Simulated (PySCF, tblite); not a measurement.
# C₅H₉B₂FO: geometry, infrared bands and NMR shifts

Aim: predict the infrared bands and NMR shifts of C₅H₉B₂FO (`BOB(F)/C=C/CC=C`).

Computed with tblite 0.8.0 and PySCF 2.14.0, with density-fitted response routines of our own, on a single molecule in the gas phase. Atoms are numbered from 0 throughout.

### Step 1. The molecule as given

18 atoms, charge 0, multiplicity 1; geometry from: force field or distance geometry start.

Bonds of the start (Å): B0–O1 1.46, O1–B2 1.48, B2–F3 1.43, B2–C4 1.58, C4–C5 1.35, C5–C6 1.50, C6–C7 1.51, C7–C8 1.33, B0–H9 1.19, B0–H10 1.17, C4–H11 1.08, C5–H12 1.08, C6–H13 1.12, C6–H14 1.11, C7–H15 1.10, C8–H16 1.09, C8–H17 1.08.

### Step 2. Optimising the geometry with GFN2-xTB

The job: settings as JSON, then the geometry in Å.

```
{"job": {"kind": "relax", "xc": "GFN2-xTB", "basis": "xTB"}, "charge": 0, "multiplicity": 1}
B      2.743200     1.598100    -0.445600
O      2.793000     0.194200    -0.838800
B      2.288800    -0.562400     0.323000
F      3.186900    -0.986100     1.348600
C      0.766300    -0.986400     0.401900
C     -0.115000    -0.668000    -0.571500
C     -1.553200    -1.073800    -0.481000
C     -2.255400    -0.325100     0.623300
C     -2.484900     0.981200     0.538700
H      1.770400     2.240900    -0.696100
H      3.663400     2.117400     0.064200
H      0.437100    -1.553600     1.263800
H      0.205900    -0.108300    -1.434900
H     -1.612200    -2.170400    -0.286600
H     -2.063200    -0.866700    -1.444000
H     -2.608900    -0.874200     1.504700
H     -3.007000     1.499900     1.345000
H     -2.163700     1.549600    -0.326300
```

Command:

```bash
> OMP_NUM_THREADS=1 python probes_run.py task.json out
```

The driver reads the jobs from task.json and runs them one after another.

Output:

```text
step      E/eV     max force
  0    -723.19339    4.144
  1    -723.60339    2.907
  2    -723.82363    2.051
  3    -723.90999    0.799
  4    -723.94235    0.579
  5    -723.96953    0.509
  6    -723.98711    0.506
  7    -724.01933    0.471
  8    -724.04741    0.431
  9    -724.07317    0.490
 10    -724.10749    0.591
 11    -724.15102    0.648
 12    -724.20139    0.597
 13    -724.24477    0.471
 14    -724.27290    0.345
 15    -724.29341    0.293
 16    -724.30615    0.219
 17    -724.31349    0.193
 18    -724.31894    0.249
 19    -724.32387    0.230
 20    -724.32921    0.220
 21    -724.33641    0.160
 22    -724.34100    0.152
 23    -724.34645    0.157
 24    -724.35063    0.170
 25    -724.35613    0.195
 26    -724.36420    0.245
 27    -724.37536    0.260
 28    -724.38745    0.346
 29    -724.39699    0.333
 30    -724.40589    0.329
 31    -724.41429    0.262
 32    -724.42900    0.210
 33    -724.43361    0.185
 34    -724.44071    0.217
 35    -724.44544    0.211
 36    -724.45347    0.180
 37    -724.46022    0.224
 38    -724.46638    0.219
 39    -724.47342    0.263
 40    -724.48371    0.262
 41    -724.49940    0.265
 42    -724.51602    0.384
 43    -724.53299    0.411
 44    -724.54752    0.394
 45    -724.56777    0.350
 46    -724.58170    0.221
 47    -724.59037    0.303
 48    -724.59703    0.252
 49    -724.60882    0.294
 50    -724.62761    0.372
 51    -724.64215    0.450
 52    -724.66733    0.429
 53    -724.68964    0.452
 54    -724.71970    0.461
 55    -724.73386    0.642
 56    -724.76933    0.526
 57    -724.79146    0.374
 58    -724.81056    0.342
 59    -724.82121    0.283
 60    -724.83591    0.297
 61    -724.84357    0.144
 62    -724.84741    0.245
 63    -724.85236    0.165
 64    -724.86038    0.121
 65    -724.86270    0.108
 66    -724.86425    0.122
 67    -724.86565    0.119
 68    -724.86731    0.092
 69    -724.86860    0.079
 70    -724.86987    0.074
 71    -724.87129    0.071
 72    -724.87261    0.074
 73    -724.87360    0.066
 74    -724.87440    0.076
 75    -724.87540    0.071
 76    -724.87651    0.084
 77    -724.87763    0.093
 78    -724.87871    0.079
 79    -724.87997    0.076
 80    -724.88136    0.083
 81    -724.88263    0.083
 82    -724.88364    0.089
 83    -724.88477    0.098
 84    -724.88648    0.118
 85    -724.88909    0.138
 86    -724.89206    0.136
 87    -724.89473    0.135
 88    -724.89716    0.148
 89    -724.89968    0.140
 90    -724.90160    0.122
 91    -724.90313    0.097
 92    -724.90410    0.079
 93    -724.90514    0.072
 94    -724.90618    0.067
 95    -724.90721    0.084
 96    -724.90821    0.068
 97    -724.90937    0.071
 98    -724.91042    0.065
 99    -724.91128    0.049
100    -724.91214    0.063
101    -724.91304    0.082
102    -724.91373    0.090
103    -724.91464    0.088
104    -724.91526    0.069
105    -724.91600    0.066
106    -724.91652    0.064
107    -724.91743    0.059
108    -724.91827    0.084
109    -724.91926    0.078
110    -724.92034    0.086
111    -724.92165    0.114
112    -724.92295    0.073
113    -724.92419    0.079
114    -724.92540    0.077
115    -724.92654    0.087
116    -724.92766    0.088
117    -724.92908    0.100
118    -724.93071    0.106
119    -724.93230    0.099
120    -724.93402    0.101
121    -724.93550    0.084
122    -724.93628    0.079
123    -724.93722    0.069
124    -724.93811    0.073
125    -724.93880    0.083
126    -724.93933    0.066
127    -724.93989    0.081
128    -724.94029    0.064
129    -724.94061    0.040
130    -724.94082    0.032
131    -724.94104    0.037
132    -724.94137    0.049
133    -724.94177    0.056
134    -724.94217    0.062
135    -724.94249    0.069
136    -724.94277    0.051
137    -724.94296    0.038
138    -724.94310    0.020
139    -724.94318    0.017
140    -724.94323    0.017
141    -724.94327    0.016
142    -724.94332    0.019
143    -724.94339    0.020
144    -724.94348    0.026
145    -724.94358    0.026
146    -724.94370    0.023
147    -724.94381    0.022
148    -724.94397    0.028
149    -724.94422    0.034
150    -724.94456    0.040
151    -724.94497    0.047
152    -724.94540    0.057
153    -724.94584    0.055
154    -724.94618    0.083
155    -724.94635    0.072
156    -724.94668    0.041
157    -724.94685    0.028
158    -724.94698    0.027
159    -724.94709    0.022
160    -724.94715    0.019
161    -724.94718    0.014
162    -724.94721    0.014
163    -724.94724    0.012
164    -724.94727    0.016
165    -724.94730    0.018
166    -724.94734    0.015
167    -724.94738    0.014
168    -724.94740    0.009
```

Hardware: 1 thread of Arm Neoverse N1, shared host.

Relaxation path: (not every step is listed)

```csv
step,energy from step 0 (eV),largest force (eV/Å)
0,0.0000,4.1442
1,-0.4100,2.9068
2,-0.6302,2.0514
3,-0.7166,0.7994
4,-0.7490,0.5789
5,-0.7761,0.5089
6,-0.7937,0.5058
7,-0.8259,0.4711
8,-0.8540,0.4314
23,-1.1531,0.1572
38,-1.2730,0.2187
53,-1.4963,0.4520
68,-1.6739,0.0924
83,-1.6914,0.0980
98,-1.7170,0.0652
113,-1.7308,0.0791
128,-1.7469,0.0640
143,-1.7500,0.0200
158,-1.7536,0.0274
163,-1.7538,0.0124
164,-1.7539,0.0160
165,-1.7539,0.0182
166,-1.7540,0.0151
167,-1.7540,0.0145
168,-1.7540,0.0086
```

Close pairs (by a distance rule), those that changed most:

```csv
bond,before (Å),after (Å),change (Å)
O1–B2,1.475,1.308,-0.167
B0–O1,1.459,1.301,-0.158
B2–F3,1.428,1.349,-0.078
C6–H13,1.115,1.093,-0.022
B2–C4,1.582,1.562,-0.021
C4–C5,1.351,1.332,-0.019
C6–H14,1.109,1.093,-0.016
C7–H15,1.097,1.082,-0.015
```

The end geometry stands in the next job.

### Step 3. Harmonic vibrations with GFN2-xTB

The job: settings as JSON, then the geometry in Å.

```
{"job": {"kind": "ir", "xc": "GFN2-xTB", "basis": "xTB"}, "charge": 0, "multiplicity": 1}
B      3.200602     1.680818    -0.324114
O      2.810769     0.493045     0.034765
B      2.403127    -0.700101     0.383145
F      3.335088    -1.539324     0.880887
C      0.928554    -1.199253     0.258429
C     -0.074683    -0.457721    -0.207729
C     -1.498778    -0.904802    -0.321677
C     -2.361670    -0.092906     0.600627
C     -3.310481     0.732377     0.202384
H      3.173659     2.560548     0.460829
H      3.561745     1.860601    -1.432710
H      0.715282    -2.215400     0.568329
H      0.111737     0.564165    -0.517278
H     -1.576079    -1.962744    -0.059168
H     -1.839929    -0.768592    -1.350885
H     -2.142535    -0.214011     1.653233
H     -3.903443     1.297928     0.900857
H     -3.541724     0.871690    -0.841554
```

Output:

```text
mode    cm-1     km/mol
  1      28.4      0.60
  2      43.6      0.06
  3      76.2      0.06
  4      89.2      0.03
  5     108.0      1.28
  6     148.1      0.28
  7     165.0      0.95
  8     289.2      2.15
  9     316.1      0.26
 10     337.4      1.06
 11     376.2      5.11
 12     433.8      5.80
 13     523.3     44.06
 14     530.2     26.48
 15     645.3      7.33
 16     733.1      3.45
 17     769.0     13.62
 18     886.2    111.66
 19     896.7     10.15
 20     905.3     21.09
 21     950.4     52.25
 22     961.9     23.34
 23    1021.2     21.35
 24    1030.5     17.14
 25    1050.8     18.07
 26    1094.1    128.76
 27    1124.4    134.12
 28    1156.4    142.70
 29    1180.7     86.60
 30    1238.6     31.37
 31    1254.6      3.68
 32    1277.0     30.64
 33    1293.2     15.32
 34    1304.9      4.96
 35    1412.5      3.58
 36    1456.3      1.91
 37    1582.6    528.35
 38    1670.9    141.77
 39    1717.4      5.85
 40    2541.7    159.09
 41    2553.2    171.68
 42    2965.4     25.16
 43    2969.5     24.24
 44    3039.0     13.94
 45    3053.3     69.33
 46    3061.7     32.81
 47    3095.6     25.87
 48    3124.7     50.26
```

The strongest bands and the atoms that carry them (share of the mass-weighted mode):

```csv
cm⁻¹,km/mol,atoms
886,111.7,"H10 36 %, H9 36 %, B0 26 %"
1094,128.8,"H13 19 %, B2 18 %, H11 13 %, C6 11 %"
1124,134.1,"B2 28 %, H10 20 %, H9 20 %"
1156,142.7,"B2 36 %, C6 12 %"
1583,528.4,"O1 56 %, B0 21 %, B2 20 %"
1671,141.8,"C5 48 %, C4 42 %"
2542,159.1,"H10 63 %, H9 34 %"
2553,171.7,"H9 59 %, H10 30 %, B0 11 %"
```

### Step 4. NMR shieldings: PBE0/pcSseg-1

Settings changed since step 3:

```diff
@@ -1,2 +1,2 @@
-{"job": {"kind": "ir", "xc": "GFN2-xTB", "basis": "xTB"}, "charge": 0, "multiplicity": 1}
+{"job": {"kind": "nmr", "xc": "PBE0", "basis": "pcSseg-1"}, "charge": 0, "multiplicity": 1}
 B      3.200602     1.680818    -0.324114
```

With the program's defaults for keys left out, this is: GIAO PBE0/pcSseg-1 NMR shielding, non-relativistic, gas phase.

Output:

```text
coarse grid: 15360 points
cycle   1  E = -420.1049035501  dE =  1.142e+00  |g| = 7.645e-01  |ddm| = 3.678e+00
cycle   2  E = -420.0189576339  dE =  8.595e-02  |g| = 1.062e+00  |ddm| = 1.100e+00
cycle   3  E = -420.2118116729  dE = -1.929e-01  |g| = 1.174e-01  |ddm| = 6.720e-01
cycle   4  E = -420.2145310264  dE = -2.719e-03  |g| = 3.869e-02  |ddm| = 1.001e-01
cycle   5  E = -420.2147776049  dE = -2.466e-04  |g| = 1.551e-02  |ddm| = 3.065e-02
cycle   6  E = -420.2148220702  dE = -4.447e-05  |g| = 3.242e-03  |ddm| = 1.155e-02
cycle   7  E = -420.2148241927  dE = -2.123e-06  |g| = 1.386e-03  |ddm| = 2.995e-03
final grid: 149616 points
cycle   8  E = -420.2821027596  dE = -5.949e-05  |g| = 1.118e-02  |ddm| = 3.012e-02
cycle   9  E = -420.2820815455  dE =  2.121e-05  |g| = 1.603e-02  |ddm| = 1.525e-02
cycle  10  E = -420.2821274624  dE = -4.592e-05  |g| = 1.708e-03  |ddm| = 8.957e-03
cycle  11  E = -420.2821281124  dE = -6.499e-07  |g| = 2.411e-04  |ddm| = 1.407e-03
cycle  12  E = -420.2821281231  dE = -1.073e-08  |g| = 9.457e-05  |ddm| = 2.274e-04
cycle  13  E = -420.2821281245  dE = -1.363e-09  |g| = 4.430e-05  |ddm| = 8.351e-05
cycle  14  E = -420.2821281249  dE = -3.972e-10  |g| = 9.144e-06  |ddm| = 3.779e-05
converged SCF energy = -420.2821281249

GIAO shielding tensors (ppm)
atom      isotropic    diamagn.    paramagn.     s11        s22        s33       span
  0 B       58.314     195.095    -136.781      6.373     57.699    110.871    104.498
  1 O       77.142     390.418    -313.276    -15.577     47.539    199.464    215.041
  2 B       79.327     196.993    -117.666     66.185     82.873     88.923     22.738
  3 F      261.762     465.015    -203.253    134.007    280.873    370.405    236.398
  4 C       58.547     258.764    -200.217    -43.971     63.446    156.165    200.136
  5 C       20.616     259.662    -239.046   -111.315     23.217    149.945    261.261
  6 C      138.147     248.672    -110.524    120.927    141.647    151.869     30.942
  7 C       42.377     256.903    -214.527    -80.191     53.430    153.891    234.083
  8 C       62.873     253.047    -190.174    -48.342     80.148    156.812    205.154
  9 H       26.300      30.510      -4.210     25.792     26.014     27.095      1.303
 10 H       26.290      29.841      -3.551     25.777     25.957     27.135      1.358
 11 H       25.768      33.078      -7.310     22.984     24.884     29.436      6.452
 12 H       25.143      37.175     -12.032     21.152     24.188     30.090      8.938
 13 H       28.587      31.391      -2.804     25.522     28.284     31.955      6.433
 14 H       28.689      32.131      -3.442     26.078     27.822     32.168      6.090
 15 H       25.802      31.966      -6.164     23.244     25.255     28.907      5.662
 16 H       26.333      28.537      -2.204     23.424     25.530     30.046      6.623
 17 H       26.208      30.935      -4.727     22.729     25.949     29.946      7.217
```

It took 60 s on 1 thread of Arm Neoverse N1, shared host; peak memory 0.85 GiB.

Shifts follow as δ = σ(reference) − σ, with reference shieldings (ppm) from runs at the same level and on the same kind of geometry: ¹H TMS 31.72, ¹³C TMS 186.9, ¹⁹F CFCl3 170.9, ¹⁷O H2O 336.1, ¹¹B BF3·OEt2 100.1. The references are single molecules in the gas phase, so shifts against H2O, NH3, PH3, H3PO4 or CFCl3 are not on the usual liquid scales and can be off by tens of ppm. Atoms listed in one row are averaged.

```csv
atoms,environment,σ (ppm),δ (ppm),δ scaled to CDCl3
C5,alkene CH,20.6,166.3,160.4
C7,alkene CH,42.4,144.5,139.2
C4,alkene CH,58.5,128.4,123.4
C8,terminal =CH2 carbon,62.9,124.1,119.2
C6,allylic sp3 CH2,138.1,48.8,45.7
H12,hydrogen on an alkene CH,25.14,6.57,6.30
H11,hydrogen on an alkene CH,25.77,5.95,5.71
H15,hydrogen on an alkene CH,25.80,5.92,5.68
H17,hydrogen on a terminal =CH2 carbon,26.21,5.51,5.30
"H9, H10",hydrogen on a boron bonded to O,26.30,5.42,–
H16,hydrogen on a terminal =CH2 carbon,26.33,5.38,5.18
"H13, H14",hydrogen on an allylic sp3 CH2,28.64,3.08,3.01
B0,"boron bonded to O, 2 H",58.3,41.8,–
B2,"boron bonded to C, F, O",79.3,20.7,–
O1,oxygen bonded to 2 B,77.1,258.9,–
F3,fluorine bonded to B,261.8,-90.8,–
```

The scaled column applies a straight-line fit of computed shieldings to shifts measured in CDCl3, and one for carbons that bear F (root-mean-square error 0.16 ppm for H, 1.9 ppm for C).

The run also stored atomic charges by several schemes (e):

```csv
atoms,Mulliken,IAO,Hirshfeld,ESP fit
B0,0.26,0.18,0.20,0.41
O1,-0.33,-0.34,-0.17,-0.33
B2,0.67,0.60,0.28,0.69
F3,-0.31,-0.34,-0.16,-0.32
C4,-0.33,-0.34,-0.14,-0.56
C5,-0.17,-0.07,-0.01,-0.06
C6,-0.14,-0.27,-0.07,-0.04
C7,-0.24,-0.13,-0.03,-0.09
C8,-0.14,-0.32,-0.10,-0.52
```

Mayer bond orders: B0–O1 1.21, O1–B2 1.11, B2–F3 1.10, B2–C4 0.99, C4–C5 1.84, C5–C6 1.03, C6–C7 1.02, C7–C8 1.98.

### Step 5. Summary of results

| quantity | value |
| --- | --- |
| strongest single infrared mode (GFN2-xTB) | 1583 cm⁻¹, 528 km/mol |
| zero-point energy (GFN2-xTB) | 83.6 kcal/mol |
| ¹³C shifts against TMS (PBE0/pcSseg-1) | 166.3, 144.5, 128.4, 124.1, 48.8 ppm |
| ¹H shifts against TMS (PBE0/pcSseg-1, means over atoms taken as alike) | 6.57, 5.95, 5.92, 5.51, 5.42, 5.38, 3.08 ppm |
| ¹¹B shifts against BF3·OEt2 (PBE0/pcSseg-1) | 41.8, 20.7 ppm |
| ¹⁷O shifts against H2O (PBE0/pcSseg-1) | 258.9 ppm |
| ¹⁹F shifts against CFCl3 (PBE0/pcSseg-1) | -90.8 ppm |

What this shows: The optimisation took 168 steps and gained 1.754 eV; among the close pairs (by a distance rule), O1–B2 changed most, from 1.475 to 1.308 Å. No mode is imaginary among the 48: a minimum at this level. The strongest single mode, at 1583 cm⁻¹, moves mainly O1. GFN2-xTB is a fitted tight-binding method: band positions and strengths are rough. Its intensities can rank the bands wrongly. At PBE0/pcSseg-1: The widest tensor belongs to C5: span 261 ppm, with a paramagnetic part of -239 ppm.
